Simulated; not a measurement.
# CH5InO2 (SMILES [CH3][In]([OH])[OH]): r2SCAN0/def2-SVP (core potential)

What is the electronic atomisation energy of CH5InO2 at r2SCAN0/def2-SVP (core potential)? 

The results are computed with an electronic-structure code.

57 further runs of the same task are left out: 1 that didn't finish, 56 set aside as unsound or not needed. Runs told in other sessions of the task aren't counted.

**1. The structure to begin with**

CH5InO2 has 9 atoms, charge 0, and is taken as a singlet. As SMILES, `[CH3][In]([OH])[OH]`. The coordinates come from a PBE0-D4/def2-TZVP relaxation. This is one conformer, not always the lowest.

Bond lengths: C1–In2 2.127 Å, In2–O3 1.981 Å, In2–O4 1.993 Å, C1–H5 1.090 Å, C1–H6 1.090 Å, C1–H7 1.089 Å, O3–H8 0.961 Å, O4–H9 0.959 Å. Some angles: C1–In2–O3 124.7°, C1–In2–O4 129.1°, O3–In2–O4 106.2°, In2–C1–H5 109.8°, In2–C1–H6 109.5°, In2–C1–H7 109.4°, In2–O3–H8 111.0°, In2–O4–H9 114.4°, H5–C1–H6 109.0°, H5–C1–H7 109.7°.

**2. The energy at r2SCAN0/def2-SVP (core potential)**

in.yaml reads:

```yaml
crystal:
  periodic: [false, false, false]
  atoms:
    - symbol: C
      position_ang: [-0.086600, 0.920200, -1.366200]
    - symbol: In
      position_ang: [0.122900, -0.336100, 0.337800]
    - symbol: O
      position_ang: [1.440800, -1.806000, 0.500900]
    - symbol: O
      position_ang: [-0.898600, -0.312900, 2.048600]
    - symbol: H
      position_ang: [-1.126400, 0.929200, -1.692800]
    - symbol: H
      position_ang: [0.212100, 1.936300, -1.107700]
    - symbol: H
      position_ang: [0.547500, 0.548900, -2.169800]
    - symbol: H
      position_ang: [1.365500, -2.243400, 1.353100]
    - symbol: H
      position_ang: [-1.577100, 0.363700, 2.096100]
basis:
  gaussian: {orbitals: def2-SVP}
hamiltonian: {xc: {name: r2SCAN0}}
accuracy: high
output: {orbitals: {seedname: orbitals}}
```

Started as:

```
dft run in.yaml --threads 1 --pin off --max-ram 3480MiB --events-out events.jsonl --progress --plain --runs-dir runs
```

The program printed:

```text
Warning: RAYON_NUM_THREADS=1 ignored (pool sized by the plan → 1); use --threads N
Functional definition: r2SCAN0
  name "r2SCAN0"
  parameter a = 0.25
  parameter k0 = 0.174
  parameter k1 = 0.065
  parameter a1 = 4.9479
  exchange = (1 - a)*r2scan_x(k0 = k0, k1 = k1, a1 = a1) + a*exact_x
  correlation = r2scan_c
2222 factors; integrals over basis functions are off by at most 2.0e-8 eV
mean field evaluation 1: about -10367.9880 eV, gradient 7.8e1 eV
mean field evaluation 2: about -10346.4574 eV, gradient 1.3e2 eV
mean field evaluation 4: about -10380.0392 eV, gradient 5.8e0 eV
mean field evaluation 8: about -10380.2882 eV, gradient 2.1e-1 eV
mean field evaluation 16: about -10380.2883 eV, gradient 1.6e-5 eV
mean field -10380.28834355 eV, -381.4685606132 hartree, gradient 4.5e-8 eV, S^2 0.000000; 0 other end points of the search recorded, 0 dependent functions left out
reference -10380.28834455 eV, -381.4685606502 hartree; 24, 24 occupied and 69, 69 virtual orbitals, 2222 factors
Total energy: -10380.28834455 eV, -381.4685606502 hartree
```

Wall time 14 s (1 thread of Arm Neoverse V2, shared host); peak memory 0.41 GiB.

**3. The C atom at the same level**

input.yaml reads:

```yaml
crystal:
  periodic: [false, false, false]
  atoms:
    - {symbol: C, position_ang: [0.000000, 0.000000, 0.000000]}
basis:
  gaussian:
    orbitals: def2-SVP
magnetization:
  spin_polarized: true
  initial_magnetization: 2
hamiltonian:
  xc: {name: r2SCAN0}
accuracy: high
```

Run the same way, it converges to -37.78832 Eh (log not shown).

**4. The H atom, same level**

job.yaml reads:

```yaml
crystal:
  periodic: [false, false, false]
  atoms:
    - {symbol: H, position_ang: [0.000000, 0.000000, 0.000000]}
basis:
  gaussian:
    orbitals: def2-SVP
magnetization:
  spin_polarized: true
  initial_magnetization: 1
hamiltonian:
  xc: {name: r2SCAN0}
accuracy: high
```

Run the same way, it converges to -0.49923 Eh (log not shown).

**5. The In atom, same level**

input.yaml reads:

```yaml
crystal:
  periodic: [false, false, false]
  atoms:
    - {symbol: In, position_ang: [0.000000, 0.000000, 0.000000]}
basis:
  gaussian: {orbitals: def2-SVP}
magnetization: {spin_polarized: true, initial_magnetization: 1}
hamiltonian: {xc: {name: r2SCAN0}}
accuracy: high
```

Run the same way, it converges to -190.14442 Eh (log not shown).

**6. The O atom, same level**

job.yaml reads:

```yaml
crystal:
  periodic: [false, false, false]
  atoms:
    - symbol: O
      position_ang: [0.000000, 0.000000, 0.000000]
basis:
  gaussian: {orbitals: def2-SVP}
magnetization: {spin_polarized: true, initial_magnetization: 2}
hamiltonian: {xc: {name: r2SCAN0}}
accuracy: high
```

Run the same way, it converges to -74.96183 Eh (log not shown).

**7. Outcome**

At r2SCAN0/def2-SVP (core potential):

| quantity | value |
| --- | --- |
| molecule: total energy | -381.46856 Eh |
| molecule: HOMO energy | -7.99 eV |
| molecule: LUMO energy | -0.46 eV |
| molecule: HOMO–LUMO gap | 7.53 eV |
| C atom: total energy | -37.78832 Eh |
| C atom: ⟨S²⟩ | 2.005 |
| H atom: total energy | -0.49923 Eh |
| H atom: ⟨S²⟩ | 0.750 |
| In atom: total energy | -190.14442 Eh |
| In atom: ⟨S²⟩ | 0.755 |
| O atom: total energy | -74.96183 Eh |
| O atom: ⟨S²⟩ | 2.004 |
| electronic atomisation energy | 30.369 eV |

**Reading.** Taking the molecule apart into free atoms costs 30.37 eV (2930 kJ/mol), before zero-point energy and without spin-orbit coupling.
